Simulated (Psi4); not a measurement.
# BHSClF (SMILES FB(S)Cl) at BHLYP/def2-SVPD

What is the vertical singlet–triplet gap of BHSClF at BHLYP/def2-SVPD? 

Program for the calculation: Psi4 1.11.

2 further runs of the same task are left out: 2 set aside as unsound or not needed.

## Step 1: The molecule

The species is BHSClF (5 atoms), meant as a singlet with charge 0. SMILES: `FB(S)Cl`. The coordinates come from a PBE0-D4/def2-TZVP relaxation. This is one conformer, not always the lowest.

Bond lengths: F1–B2 1.319 Å, B2–S3 1.794 Å, B2–Cl4 1.749 Å, S3–H5 1.344 Å. Angles: F1–B2–S3 121.9°, F1–B2–Cl4 118.8°, S3–B2–Cl4 119.3°, B2–S3–H5 95.1°.

## Step 2: Energy and gradient at BHLYP/def2-SVPD

bclfhs.xyz reads:

```xyz
5
BClFHS
F     -0.530000    -1.166500     0.714900
B     -0.425100    -0.151000    -0.119600
S      1.059600     0.851000    -0.211000
Cl    -1.776300     0.224400    -1.165000
H      1.721700     0.168500     0.739200
```

run.py reads:

```python
import psi4

psi4.set_memory('1600 MB')
psi4.set_num_threads(1)
psi4.core.set_output_file('output.dat', False)

with open('bclfhs.xyz') as f:
    atoms = ''.join(f.readlines()[2:])
molecule = psi4.geometry('0 1\n' + atoms + 'symmetry c1\nno_reorient\nno_com')

psi4.set_options({
    'basis': 'def2-SVPD',
    'puream': True,
    'e_convergence': 1e-09,
    'd_convergence': 1e-08,
    'scf_type': 'pk',
    'dft_radial_points': 99,
    'dft_spherical_points': 590,
})

E = psi4.gradient("BHHLYP")
print('gradient / Eh bohr^-1')
print(E.np.round(6))
for k, v in sorted(psi4.core.scalar_variables().items()):
    print(f'{k:45s} {v:18.10f}')
```

The run is started by

```
$ python run.py
```

output.dat:

```text
[...]
  Running in c1 symmetry.
[...]
  Nuclear repulsion =  184.437112351664581
[...]
  Multiplicity = 1
[...]
  Nalpha       = 24
  Nbeta        = 24
[...]
    Number of basis functions: 105
[...]
   @RKS iter   1:  -983.35742378278951   -2.12001e-01   3.69730e-03 ADIIS/DIIS
[...]
   @RKS iter  11:  -983.42071691892431   -1.14824e-11   6.34023e-09 DIIS
[...]
    Orbital Energies [Eh]
    ---------------------
    Doubly Occupied:
       1A   -102.797252     2A    -90.065139     3A    -25.350709
       4A     -9.909113     5A     -8.367361     6A     -7.565283
       7A     -7.561036     8A     -7.560044     9A     -7.235019
      10A     -6.229786    11A     -6.226927    12A     -6.224438
      13A     -1.390058    14A     -0.974422    15A     -0.871460
      16A     -0.676092    17A     -0.596699    18A     -0.586501
      19A     -0.568173    20A     -0.480776    21A     -0.426284
      22A     -0.425509    23A     -0.402671    24A     -0.350681
[...]
  @RKS Final Energy:  -983.42071691892431
   => Energetics <=
    Nuclear Repulsion Energy =            184.4371123516645810
    One-Electron Energy =               -1724.7300793957535916
    Two-Electron Energy =                 592.2392017531244619
    DFT Exchange-Correlation Energy =     -35.3669516279598000
    Empirical Dispersion Energy =           0.0000000000000000
    VV10 Nonlocal Energy =                  0.0000000000000000
    Total Energy =                       -983.4207169189243132
[...]
 Multipole Moments:
 ------------------------------------------------------------------------------------
     Multipole            Electronic (a.u.)      Nuclear  (a.u.)        Total (a.u.)
 ------------------------------------------------------------------------------------
 L = 1.  Multiply by 2.5417464519 to convert [e a0] to [Debye]
 Dipole X            :         35.2439329          -34.8036530            0.4402800
 Dipole Y            :        -11.9501657           11.9918240            0.0416584
 Dipole Z            :         31.5773899          -31.3802251            0.1971648
 Magnitude           :                                                    0.4842064
[...]
  -Total Gradient:
     Atom            X                  Y                   Z
    ------   -----------------  -----------------  -----------------
       1       -0.000526616001    -0.002804371833     0.002168843422
       2       -0.000800963704     0.002242483665    -0.002376988888
       3       -0.001236436357     0.001457584267    -0.001948260351
       4        0.002968002658     0.000072582754     0.001511106120
       5       -0.000405387801    -0.000967378489     0.000643761642
[...]
```

The script printed:

```text
gradient / Eh bohr^-1
[[-5.270e-04 -2.804e-03  2.169e-03]
 [-8.010e-04  2.242e-03 -2.377e-03]
 [-1.236e-03  1.458e-03 -1.948e-03]
 [ 2.968e-03  7.300e-05  1.511e-03]
 [-4.050e-04 -9.670e-04  6.440e-04]]
CURRENT ENERGY                                   -983.4207169189
CURRENT REFERENCE ENERGY                         -983.4207169189
DD SOLVATION ENERGY                                 0.0000000000
DFT FUNCTIONAL TOTAL ENERGY                      -983.4207169189
DFT TOTAL ENERGY                                 -983.4207169189
DFT VV10 ENERGY                                     0.0000000000
DFT XC ENERGY                                     -35.3669516280
GRID ELECTRONS ALPHA                               23.9999999795
GRID ELECTRONS BETA                                23.9999999795
GRID ELECTRONS TOTAL                               47.9999999590
NUCLEAR REPULSION ENERGY                          184.4371123517
ONE-ELECTRON ENERGY                             -1724.7300793958
PCM POLARIZATION ENERGY                             0.0000000000
PE ENERGY                                           0.0000000000
SCF ITERATION ENERGY                             -983.4207169189
SCF ITERATIONS                                     11.0000000000
SCF TOTAL ENERGY                                 -983.4207169189
TWO-ELECTRON ENERGY                               592.2392017531
XC GRID RADIAL POINTS                              99.0000000000
XC GRID SPHERICAL POINTS                          590.0000000000
XC GRID TOTAL POINTS                           281494.0000000000
```

It took 12 s on 1 thread of AMD EPYC 9R45 (Zen 5), shared host; peak memory 0.63 GiB.

## Step 3: The triplet, same level

bclfhs.xyz is that of step 2.

run.py reads:

```python
import psi4

psi4.set_memory(1600000000)
psi4.set_num_threads(1)
psi4.set_output_file('output.dat', False)

with open('bclfhs.xyz') as f:
    atoms = ''.join(f.readlines()[2:])
molecule = psi4.geometry('0 3\n' + atoms + 'symmetry c1')

options = {'basis': 'def2-SVPD', 'reference': 'uks', 'puream': True, 'e_convergence': 1e-09, 'd_convergence': 1e-08, 'scf_type': 'pk', 'dft_radial_points': 99, 'dft_spherical_points': 590, 'maxiter': 200}
psi4.set_options(options)

energy_value, wavefunction = psi4.gradient("bhhlyp", return_wfn=True)
psi4.oeprop(wavefunction, "QUADRUPOLE", "LOWDIN_CHARGES", "DIPOLE", title="BHHLYP")
print('gradient / Eh bohr^-1')
print(energy_value.np.round(6))
print(f'energy = {wavefunction.energy():.10f} Eh')
```

The run is started by

```
$ python run.py
```

output.dat, cut to the lines that bear on the results:

```text
[...]
  Running in c1 symmetry.
[...]
  Nuclear repulsion =  184.437112351664581
[...]
  Multiplicity = 3
[...]
  Nalpha       = 25
  Nbeta        = 23
[...]
    Number of basis functions: 105
[...]
   @UKS iter   1:  -983.12027811551388    2.51446e-02   4.04790e-03 DIIS/ADIIS
[...]
   @UKS iter  14:  -983.20742572861570   -1.52340e-11   9.89335e-09 DIIS
[...]
   @S^2 Observed:                2.009811923E+00
[...]
  @UKS Final Energy:  -983.20742572861570
   => Energetics <=
    Nuclear Repulsion Energy =            184.4371123516645810
    One-Electron Energy =               -1724.4942586145941732
    Two-Electron Energy =                 592.2188591565156912
    DFT Exchange-Correlation Energy =     -35.3691386222018025
    Empirical Dispersion Energy =           0.0000000000000000
    VV10 Nonlocal Energy =                  0.0000000000000000
    Total Energy =                       -983.2074257286157035
[...]
  -Total Gradient:
     Atom            X                  Y                   Z
    ------   -----------------  -----------------  -----------------
       1       -0.007537747906     0.031646267843    -0.031701756041
       2        0.036474306467     0.002592002897     0.017022041500
       3       -0.035348059033    -0.023006559144     0.001479291402
       4        0.010958825488    -0.010431022161     0.014946273334
       5       -0.004549060146    -0.000799960098    -0.001747413842
[...]
 Multipole Moments:
 ------------------------------------------------------------------------------------
     Multipole            Electronic (a.u.)      Nuclear  (a.u.)        Total (a.u.)
 ------------------------------------------------------------------------------------
 L = 1.  Multiply by 2.5417464519 to convert [e a0] to [Debye]
 Dipole X            :         -1.6162928            3.3949842            1.7786913
 Dipole Y            :         -0.7258975            1.4345763            0.7086788
 Dipole Z            :         -0.2212346            0.5429553            0.3217207
 Magnitude           :                                                    1.9415130
 L = 2.  Multiply by 1.3450342976 to convert [e a0^2] to [Debye ang]
 Quadrupole XX       :       -277.6487243          253.5444698          -24.1042546
 Quadrupole XY       :        -57.8575373           58.1719442            0.3144069
[...]
```

On the terminal:

```text
gradient / Eh bohr^-1
[[-0.007538  0.031646 -0.031702]
 [ 0.036474  0.002592  0.017022]
 [-0.035348 -0.023007  0.001479]
 [ 0.010959 -0.010431  0.014946]
 [-0.004549 -0.0008   -0.001747]]
energy = -983.2074257286 Eh
```

It took 21 s on 1 thread of AMD EPYC 9R45 (Zen 5), shared host; peak memory 0.64 GiB.

## Step 4: Summary of results

Level: BHLYP/def2-SVPD.

```
                                        quantity          value
                           singlet: total energy  -983.42072 Eh
                          singlet: dipole moment         1.23 D
                            singlet: HOMO energy       -9.54 eV
                            singlet: LUMO energy        0.28 eV
                          singlet: HOMO–LUMO gap        9.83 eV
               singlet: largest force on an atom     0.184 eV/Å
                           triplet: total energy  -983.20743 Eh
                          triplet: dipole moment         4.93 D
     triplet: HOMO energy (highest over α and β)       -3.84 eV
                                   triplet: ⟨S²⟩          2.010
               triplet: largest force on an atom     2.336 eV/Å
vertical energy of the triplet above the singlet       5.804 eV
```

**Reading.** At this shape the triplet lies 5.80 eV (560 kJ/mol) above the singlet.
